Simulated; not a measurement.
This script makes the interaction energy of a dimer with the counterpoise correction of CH4BCl, SMILES BCCl with the program, Python API.

`run_dimer.py`:
```python
import dft as az

FIRST = [
    ("B", (-0.6663, -0.0443, -0.6049)),
    ("C", (0.4374, -0.139, 0.4624)),
    ("Cl", (1.2714, 1.4119, 0.6239)),
    ("H", (-1.3225, -0.9205, -0.8692)),
    ("H", (-0.9023, 1.0167, -1.195)),
    ("H", (1.1555, -0.9048, 0.1384)),
    ("H", (0.0265, -0.42, 1.4441)),
]
SECOND = [
    ("B", (-3.0756, -2.7514, 0.7538)),
    ("C", (-4.2094, -3.6394, 0.2132)),
    ("Cl", (-3.5673, -5.1963, -0.326)),
    ("H", (-3.2627, -1.714, 1.1501)),
    ("H", (-1.9089, -3.1582, 0.8078)),
    ("H", (-4.6667, -3.1206, -0.6405)),
    ("H", (-4.9781, -3.8235, 0.9792)),
]

def energy(atoms, ghosts=()):
    molecule = az.Crystal.molecule()
    for symbol, xyz in atoms:
        molecule = molecule.atom(symbol, xyz)
    calc = (
        molecule.calculation()
        .basis(gaussian="cc-pVDZ")
        .correlation("mp2")
    )
    deck = calc.input()
    if ghosts:
        deck = deck.set(az.key.basis.gaussian.ghost_atoms, [{"symbol": s, "position_ang": list(xyz)} for s, xyz in ghosts])
    return az.Session.from_dict(deck).plan().execute().report["free_energy_ev"]

both = energy(FIRST + SECOND)
alone = energy(FIRST) + energy(SECOND)
ghosted = energy(FIRST, SECOND) + energy(SECOND, FIRST)
print(f"dimer {both:.6f} eV")
print(f"interaction, uncorrected   {23.060548 * (both - alone):8.3f} kcal/mol")
print(f"interaction, counterpoise  {23.060548 * (both - ghosted):8.3f} kcal/mol")
print(f"basis-set superposition    {23.060548 * (alone - ghosted):8.3f} kcal/mol")
```

How large is the interaction at this pose, and how much of it is basis-set superposition?

Uncorrected it is -0.869 kcal/mol, with the counterpoise correction -0.508 kcal/mol; the difference, 0.36 kcal/mol, is the superposition error.

The run itself:

`python run_dimer.py` gives:
```text
dimer -28556.664404 eV
interaction, uncorrected     -0.869 kcal/mol
interaction, counterpoise    -0.508 kcal/mol
basis-set superposition       0.361 kcal/mol
```

Notes:
- Total energies depend on the basis set; only differences at equal settings carry meaning.
- The dimer is a generated trial pose of unrelaxed monomers, not a minimum, so the figure is no binding energy, and the basis set is small.
- Finished in 11 s on 1 thread of Intel(R) Xeon(R) Platinum 8488C (Sapphire Rapids), on a shared host, peak memory 0.32 GiB.

(Lines on the test bed's own set-up are left out of the output.)
